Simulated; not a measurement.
# YSn3: the cost of one run

Computed with an electronic-structure code (DFT PBEsol, scalar-relativistic, plane waves, PAW, unless a step's input says otherwise).

1 further run of the same task is left out (set aside as unsound or not needed). Runs told in other sessions of the task aren't counted.

**1. The system as given**

Symmetry: Pm-3m, No. 221, cubic system. The conventional cell has a = 4.565 Å, b = 4.565 Å, c = 4.565 Å, α = 90.00°, β = 90.00°, γ = 90.00°. Y (site symmetry m-3m) has 12 In at 3.23 Å in its first shell of neighbours. In (site symmetry 4/mmm) is surrounded by 4 Y at 3.23 Å and 8 In at 3.23 Å.

As a file:

```xyz
4
Lattice="4.5649 0.0000 0.0000 0.0000 4.5649 0.0000 0.0000 0.0000 4.5649" Properties=species:S:1:pos:R:3 pbc="T T T"
Y     0.0000    0.0000    0.0000
In    0.0000    2.2824    2.2824
In    2.2824    0.0000    2.2824
In    2.2824    2.2824    0.0000
```

This cell was relaxed beforehand with the same method: volume 23.78 Å³/atom, gap on the mesh none (metal).

**2. The substitution In → Sn**

The start of YSn3: fractional positions of relaxed YIn3, cell scaled by 0.990, a guess from tabulated radii.

**3. Probe: one point at the start (YSn3)**

input.yaml reads:

```yaml
crystal:
  lattice:
    - [4.5188995538, 0.0, 0.0]
    - [0.0, 4.5188995538, 0.0]
    - [0.0, 0.0, 4.5188995538]
  atoms:
    - { symbol: "Y", position: [0.0, 0.0, 0.0] }
    - { symbol: Sn, position: [0.0, 0.5, 0.5] }
    - { symbol: Sn, position: [0.5, 0.0, 0.5] }
    - { symbol: Sn, position: [0.5, 0.5, 0.0] }
basis:
  ecutwfc: 420
kpoints:
  mp_grid: { grid: [4, 4, 4] }
hamiltonian:
  xc: pbesol
scf:
  occupations: { method: gaussian, width: 0.1 }
output:
  forces: true
  stress: true
  eigenvalues: true
```

Launch:

```
$ dft run input.yaml --threads 1 --pin off --max-ram 2560MiB --backend cpu --events-out ev --progress --plain --runs-dir out
```

Q: Estimate wall time and peak memory on 1 thread of Arm Neoverse V2, shared host.

About 1.7 s, with a peak of 0.34 GiB.
